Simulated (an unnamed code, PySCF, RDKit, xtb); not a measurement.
# Isomers of ZrH3Se3Cl, a sample narrowed down, part 2 of 2

A sample of isomers of ZrH3Se3Cl is drawn. Aim: find which of them has the lowest free energy at 298.15 K, then its properties. The sample is small against all isomers, and the most stable one of this formula need not be in it. One structure proposed beforehand is put among the starts (marked given), to see whether the search confirms or beats it.

xtb, the unnamed code and PySCF; isolated molecules.

## (11) c285d at CCSD(T)/def2-SVP

input.yaml

```yaml
crystal:
  periodic: [false, false, false]
  atoms:
    - symbol: Cl
      position_ang: [-0.591864, 2.415863, -0.143009]
    - symbol: Se
      position_ang: [0.053109, -1.299714, 1.250258]
    - symbol: Se
      position_ang: [1.576672, -0.097841, -2.410436]
    - symbol: Se
      position_ang: [-2.505941, -0.624061, -1.938214]
    - symbol: Zr
      position_ang: [-0.374862, 0.189142, -0.783754]
    - symbol: H
      position_ang: [-0.895266, -2.269140, 0.668088]
    - symbol: H
      position_ang: [1.941390, -1.318216, -1.665004]
    - symbol: H
      position_ang: [-1.641833, -1.325631, -2.907498]
basis:
  gaussian: {orbitals: def2-SVP}
correlation: {method: ccsd_t, frozen_orbitals: {Zr: 0, H: 0, Cl: 5, Se: 9}}
```

The run is started by

```bash
$ dft run input.yaml --threads 2 --pin off --max-ram 6090MiB --events-out events.jsonl --progress --plain --runs-dir runs
```

What it wrote, shortened:

```text
Warning: RAYON_NUM_THREADS=2 ignored (pool sized by the plan → 2); use --threads N
Functional definition: HF
  name "HF"
[...]
1568 factors; integrals over basis functions are off by at most 8.0e-4 eV
[...]
mean field -209704.31980270 eV, -7706.4916100560 hartree, gradient 1.7e-6 eV, S^2 0.000000; 0 other end points of the search recorded, 0 dependent functions left out
32 core orbitals not correlated: weight in the atoms' cores, before any rotation towards them, 1.000 or more for the frozen orbitals, at most 0.000 for the correlated occupied ones
reference -209704.31980270 eV, -7706.4916100560 hartree; 35, 35 occupied and 93, 93 virtual orbitals, 1568 factors
second order -29.98604653 eV of doubles, -0.00000000 eV of singles
cycle   1  -29.33710388 eV  change    6.5e-1 eV  update   1.9e-1
[...]
cycle  10  -30.34876787 eV  change    2.7e-5 eV  update   4.5e-5
perturbative correction -1.08186423 eV, -0.0397577771 hartree
Total energy: -209735.75043480 eV, -7707.6466644811 hartree
```

It took 2.5 min on 2 threads of Arm Neoverse V1, shared host; peak memory 1.5 GiB.

Not all finalists finished at this level, so the ranking falls back on PBE0-D4/def2-SVP.

## (12) Free energies and the winner

Energies in kcal/mol from c285a; G adds the thermal terms to the PBE0-D4/def2-SVP energy. The columns left of the relaxed level are at the tight-binding geometries.

| label | SMILES | spin | HF/STO-3G | r2SCAN-D4/def2-SVP | PBE0-D4/def2-SVP | G | share at equilibrium | T1 |
| --- | --- | --- | --- | --- | --- | --- | --- | --- |
| c285a | [Cl][Zr]([SeH])([SeH])[SeH] | singlet | 0.0 | 0.0 | 0.0 | 0.0 | 93.8 % | 0.015 |
| c285d | [Cl][Zr]([SeH])([SeH])[SeH] | singlet | -0.4 | -0.9 | 0.9 | 1.6 | 6.2 % | 0.015 |
| c158 | [Cl][Zr]([SeH])([SeH])[SeH] | triplet | 71.0 | 52.5 | 51.6 | 50.5 | < 0.1 % | – |

Lowest found: c285a, `[Cl][Zr]([SeH])([SeH])[SeH]`, a singlet. Bond lengths: Cl1–Zr5 2.332 Å, Se2–Zr5 2.548 Å, Se3–Zr5 2.547 Å, Se4–Zr5 2.558 Å, Se2–H6 1.479 Å, Se3–H7 1.476 Å, Se4–H8 1.476 Å. Angles: Cl1–Zr5–Se2 112.4°, Cl1–Zr5–Se3 112.0°, Cl1–Zr5–Se4 110.9°, Se2–Zr5–Se3 103.0°, Se2–Zr5–Se4 108.3°, Se3–Zr5–Se4 109.9°, Zr5–Se2–H6 88.3°, Zr5–Se3–H7 87.6°, Zr5–Se4–H8 87.0°.

```xyz
8

Cl   -2.8189   -0.5960    0.5191
Se    0.3451    1.7846    1.4011
Se    0.8401   -2.1684    1.2364
Se    0.0278   -0.0714   -2.2859
Zr   -0.5296   -0.2867    0.2017
H    -0.7227    2.5658    0.7393
H     1.7409   -2.0682    0.0714
H     1.1172    0.8402   -1.8832
```

## (13) Density, orbitals and dipole (PBE0/def2-SVPD)

input.yaml

```yaml
crystal:
  periodic: [false, false, false]
  atoms:
    - symbol: Cl
      position_ang: [-2.818887, -0.596049, 0.519096]
    - symbol: Se
      position_ang: [0.345135, 1.784635, 1.401087]
    - symbol: Se
      position_ang: [0.840137, -2.168363, 1.236446]
    - symbol: Se
      position_ang: [0.027837, -0.071441, -2.285878]
    - symbol: Zr
      position_ang: [-0.529636, -0.286675, 0.201691]
    - symbol: H
      position_ang: [-0.722700, 2.565845, 0.739308]
    - symbol: H
      position_ang: [1.740927, -2.068161, 0.071438]
    - symbol: H
      position_ang: [1.117195, 0.840208, -1.883188]
basis:
  gaussian: {orbitals: def2-SVPD}
hamiltonian: {xc: {name: PBE0}}
output: {forces: true, orbitals: {seedname: orbitals}}
```

The run is started by

```bash
$ dft run input.yaml --threads 2 --pin off --max-ram 6090MiB --events-out events.jsonl --progress --plain --runs-dir runs
```

What it wrote, shortened:

```text
Warning: RAYON_NUM_THREADS=2 ignored (pool sized by the plan → 2); use --threads N
[... 2 set-up lines as earlier in the session ...]
[...]
1974 factors; integrals over basis functions are off by at most 1.0e-3 eV
[...]
mean field -209851.79224456 eV, -7711.9111223340 hartree, gradient 4.8e-5 eV, S^2 0.000000; 0 other end points of the search recorded, 0 dependent functions left out
[...]
reference -209851.79230337 eV, -7711.9111244953 hartree; 67, 67 occupied and 141, 141 virtual orbitals, 1974 factors
Total energy: -209851.79230337 eV, -7711.9111244953 hartree
Atom 0 at    -2.818887    -0.596049     0.519096 Å, force    -0.122710    -0.021051     0.013275 eV/Å
Atom 1 at     0.345135     1.784635     1.401087 Å, force     0.017136     0.034949     0.031604 eV/Å
Atom 2 at     0.840137    -2.168363     1.236446 Å, force     0.025149    -0.046010     0.039479 eV/Å
Atom 3 at     0.027837    -0.071441    -2.285878 Å, force     0.000575    -0.005997    -0.048580 eV/Å
Atom 4 at    -0.529636    -0.286675     0.201691 Å, force     0.072118     0.021219    -0.021202 eV/Å
Atom 5 at    -0.722700     2.565845     0.739308 Å, force    -0.000785     0.010254    -0.002260 eV/Å
Atom 6 at     1.740927    -2.068161     0.071438 Å, force     0.005365    -0.005333    -0.009460 eV/Å
Atom 7 at     1.117195     0.840208    -1.883188 Å, force     0.003152     0.011969    -0.002855 eV/Å
Dipole moment:     0.165987     0.095033    -0.112776 e Å
```

Run time: 19 s. Hardware: 2 threads of Arm Neoverse V1, shared host; peak memory 0.88 GiB.

## (14) Electronic excitations (TD-CAM-B3LYP/def2-SVPD)

An in-house driver calls PySCF's response routines at TD-CAM-B3LYP/def2-SVPD; it has no typed input.

What it wrote:

```text
coarse grid: 43936 points
cycle   1  E = -7712.0580226862  dE = -7.464e+00  |g| = 2.137e+00  |ddm| = 5.105e+00
cycle   2  E = -7711.5280428327  dE =  5.300e-01  |g| = 2.242e+00  |ddm| = 4.761e+00
cycle   3  E = -7713.2401927698  dE = -1.712e+00  |g| = 2.111e-01  |ddm| = 3.069e+00
cycle   4  E = -7713.2518850526  dE = -1.169e-02  |g| = 8.851e-02  |ddm| = 4.781e-01
cycle   5  E = -7713.2540897784  dE = -2.205e-03  |g| = 2.905e-02  |ddm| = 1.514e-01
cycle   6  E = -7713.2543614714  dE = -2.717e-04  |g| = 1.050e-02  |ddm| = 4.315e-02
cycle   7  E = -7713.2544233232  dE = -6.185e-05  |g| = 2.266e-03  |ddm| = 2.455e-02
cycle   8  E = -7713.2544283364  dE = -5.013e-06  |g| = 9.883e-04  |ddm| = 7.369e-03
final grid: 81488 points
cycle   9  E = -7713.2544113354  dE = -5.039e-07  |g| = 1.054e-03  |ddm| = 3.429e-03
cycle  10  E = -7713.2544110067  dE =  3.287e-07  |g| = 1.563e-03  |ddm| = 3.278e-03
cycle  11  E = -7713.2544116836  dE = -6.769e-07  |g| = 2.480e-04  |ddm| = 2.033e-03
cycle  12  E = -7713.2544117076  dE = -2.395e-08  |g| = 6.765e-05  |ddm| = 3.711e-04
cycle  13  E = -7713.2544117168  dE = -9.195e-09  |g| = 2.119e-05  |ddm| = 3.891e-04
cycle  14  E = -7713.2544117169  dE = -1.510e-10  |g| = 4.112e-06  |ddm| = 4.056e-05
converged SCF energy = -7713.2544117169

Static polarisability (au): isotropic 146.711, principal 134.929 150.910 154.294

Singlet excitations
state   eV       nm        f      main configurations
  1   3.8005    326.2   0.00711   H->L 0.85
  2   3.8915    318.6   0.00955   H->L+1 0.70, H-1->L 0.13
  3   4.0721    304.5   0.00472   H-1->L+1 0.54, H-2->L 0.33
  4   4.2417    292.3   0.03162   H-1->L 0.46, H->L+1 0.21, H-2->L 0.12
  5   4.3610    284.3   0.05885   H-2->L 0.33, H-1->L 0.22, H-1->L+1 0.18
  6   4.4102    281.1   0.00607   H-2->L+1 0.65, H-3->L+1 0.09
  7   4.5603    271.9   0.00078   H->L+2 0.61, H-2->L 0.11
  8   4.6228    268.2   0.00183   H-4->L 0.62, H->L+2 0.11, H-4->L+1 0.11

Triplet excitations (Tamm-Dancoff, eV): 3.5598 3.6120 3.7237
```

The roots found:

| excited state | energy (eV) | strength |
| --- | --- | --- |
| 1 | 3.800 | 0.0071 |
| 2 | 3.892 | 0.0095 |
| 3 | 4.072 | 0.0047 |
| 4 | 4.242 | 0.0316 |
| 5 | 4.361 | 0.0588 |
| 6 | 4.410 | 0.0061 |
| 7 | 4.560 | 0.0008 |
| 8 | 4.623 | 0.0018 |

## (15) The cation at the same geometry (PBE0/def2-SVPD)

input.yaml

```yaml
basis:
  gaussian:
    orbitals: def2-SVPD
crystal:
  periodic: [false, false, false]
  atoms:
    - {symbol: Cl, position_ang: [-2.818887, -0.596049, 0.519096]}
    - {symbol: Se, position_ang: [0.345135, 1.784635, 1.401087]}
    - {symbol: Se, position_ang: [0.840137, -2.168363, 1.236446]}
    - {symbol: Se, position_ang: [0.027837, -0.071441, -2.285878]}
    - {symbol: Zr, position_ang: [-0.529636, -0.286675, 0.201691]}
    - {symbol: H, position_ang: [-0.722700, 2.565845, 0.739308]}
    - {symbol: H, position_ang: [1.740927, -2.068161, 0.071438]}
    - {symbol: H, position_ang: [1.117195, 0.840208, -1.883188]}
total_charge: 1
magnetization:
  spin_polarized: true
  initial_magnetization: 1
hamiltonian:
  xc: {name: PBE0}
```

The run is started by

```bash
$ dft run input.yaml --threads 2 --pin off --max-ram 6090MiB --events-out events.jsonl --progress --plain --runs-dir runs
```

What it wrote:

```text
Warning: RAYON_NUM_THREADS=2 ignored (pool sized by the plan → 2); use --threads N
[... 2 set-up lines as earlier in the session ...]
  parameter a = 0.25
  parameter kappa = 0.804
  parameter beta = 0.06672455060314922
  exchange = (1 - a)*pbe_x(kappa = kappa, mu = beta*pi^2/3) + a*exact_x
  correlation = pbe_c(beta = beta)
1974 factors; integrals over basis functions are off by at most 1.0e-3 eV
mean field evaluation 1: about -209840.7111 eV, gradient 1.8e1 eV
mean field evaluation 2: about -209840.1721 eV, gradient 2.0e1 eV
mean field evaluation 4: about -209842.5625 eV, gradient 3.4e0 eV
mean field evaluation 8: about -209842.6789 eV, gradient 3.2e-1 eV
mean field evaluation 16: about -209842.6801 eV, gradient 1.0e-2 eV
mean field evaluation 32: about -209842.6801 eV, gradient 2.7e-5 eV
mean field -209842.68005558 eV, -7711.5762555655 hartree, gradient 1.1e-5 eV, S^2 0.775241; 5 other end points of the search recorded, 0 dependent functions left out
reference -209842.68013285 eV, -7711.5762584050 hartree; 67, 66 occupied and 141, 142 virtual orbitals, 1974 factors
Total energy: -209842.68013285 eV, -7711.5762584050 hartree
```

Run time: 70 s. Hardware: 2 threads of Arm Neoverse V1, shared host; peak memory 1.3 GiB.

Difference from the parent: 9.11 eV.

## (16) The anion at the same geometry (PBE0/def2-SVPD)

input.yaml: that of step 15 with these lines changed.

```diff
@@ -1,4 +1 @@
-basis:
-  gaussian:
-    orbitals: def2-SVPD
 crystal:
@@ -14,3 +11,5 @@
     - {symbol: H, position_ang: [1.117195, 0.840208, -1.883188]}
-total_charge: 1
+basis:
+  gaussian:
+    orbitals: def2-SVPD
 magnetization:
@@ -19,2 +18,5 @@
 hamiltonian:
-  xc: {name: PBE0}
+  xc: pbe0
+scf:
+  lower_state_search: off
+total_charge: -1
```

The run is started by

```bash
$ dft run input.yaml --threads 2 --pin off --max-ram 6090MiB --events-out events.jsonl --progress --plain --runs-dir runs
```

What it wrote, shortened:

```text
Warning: RAYON_NUM_THREADS=2 ignored (pool sized by the plan → 2); use --threads N
[... 2 set-up lines as earlier in the session ...]
[...]
1974 factors; integrals over basis functions are off by at most 1.0e-3 eV
[...]
mean field -209853.14586998 eV, -7711.9608671504 hartree, gradient 7.0e-6 eV, S^2 0.754044; 0 other end points of the search recorded, 0 dependent functions left out
reference -209853.14591607 eV, -7711.9608688444 hartree; 68, 67 occupied and 140, 141 virtual orbitals, 1974 factors
Total energy: -209853.14591607 eV, -7711.9608688444 hartree
Checks for a lower state left out: stability, starts, cluster_reference, orbital_swaps, neighbouring_geometries, increment
```

It took 32 s on 2 threads of Arm Neoverse V1, shared host; peak memory 0.91 GiB.

Parent less the species with the added electron: 1.35 eV.

## (17) The triplet at the same geometry (PBE0/def2-SVPD)

input.yaml: that of step 16 with these lines changed.

```diff
@@ -16,7 +16,4 @@
   spin_polarized: true
-  initial_magnetization: 1
+  initial_magnetization: 2
 hamiltonian:
   xc: pbe0
-scf:
-  lower_state_search: off
-total_charge: -1
```

The run is started by

```bash
$ dft run input.yaml --threads 2 --pin off --max-ram 6090MiB --events-out events.jsonl --progress --plain --runs-dir runs
```

What it wrote, shortened:

```text
Warning: RAYON_NUM_THREADS=2 ignored (pool sized by the plan → 2); use --threads N
[... 2 set-up lines as earlier in the session ...]
[...]
1974 factors; integrals over basis functions are off by at most 1.0e-3 eV
[...]
mean field -209848.50459818 eV, -7711.7903035578 hartree, gradient 8.0e-6 eV, S^2 2.008267; 8 other end points of the search recorded, 0 dependent functions left out
reference -209848.50465535 eV, -7711.7903056591 hartree; 68, 66 occupied and 140, 142 virtual orbitals, 1974 factors
Total energy: -209848.50465535 eV, -7711.7903056591 hartree
```

Wall time 2.2 min (2 threads of Arm Neoverse V1, shared host); peak memory 1.4 GiB.

It lies 3.29 eV above the singlet.

## (18) Outcome

This closing draws on all 2 parts.

| quantity | value |
| --- | --- |
| lowest structure found | [Cl][Zr]([SeH])([SeH])[SeH], singlet |
| next finalist | [Cl][Zr]([SeH])([SeH])[SeH], singlet, 1.6 kcal/mol higher in G |
| share at equilibrium, among the finalists | 93.8 % |
| funnel | 10 starts, 7 minima at GFN2-xTB, 5 screening runs, 3 relaxed, 3 ranked |
| dipole moment (PBE0/def2-SVPD) | 1.07 D |
| HOMO energy (PBE0/def2-SVPD) | -7.51 eV |
| LUMO energy (PBE0/def2-SVPD) | -2.68 eV |
| HOMO–LUMO gap (PBE0/def2-SVPD) | 4.83 eV |
| lowest excitation (TD-CAM-B3LYP/def2-SVPD) | 3.80 eV (f = 0.007) |
| strongest of the states computed, same level | 4.36 eV (f = 0.059) |
| lowest triplet excitation, same level, Tamm-Dancoff | 3.56 eV |
| vertical ionisation energy | 9.11 eV |
| vertical electron affinity | 1.35 eV |
| vertical triplet less singlet | +3.29 eV |

In words: The search ends on `[Cl][Zr]([SeH])([SeH])[SeH]`. The next finalist is drawn with the same bonds. At 1.6 kcal/mol the two aren't resolved. HF/STO-3G and r2SCAN-D4/def2-SVP already put its bonding pattern lowest among the structures in one piece. Spin-orbit coupling, which matters for elements this heavy, is left out. 2 minima inside the window were never screened. The structure proposed beforehand is the winner. Lowest found is not proven lowest: the search is finite, and each finalist counts with one conformer. Only 1 drawn pattern was tried, so whole families of isomers are missing, and the result ranks this sample alone.
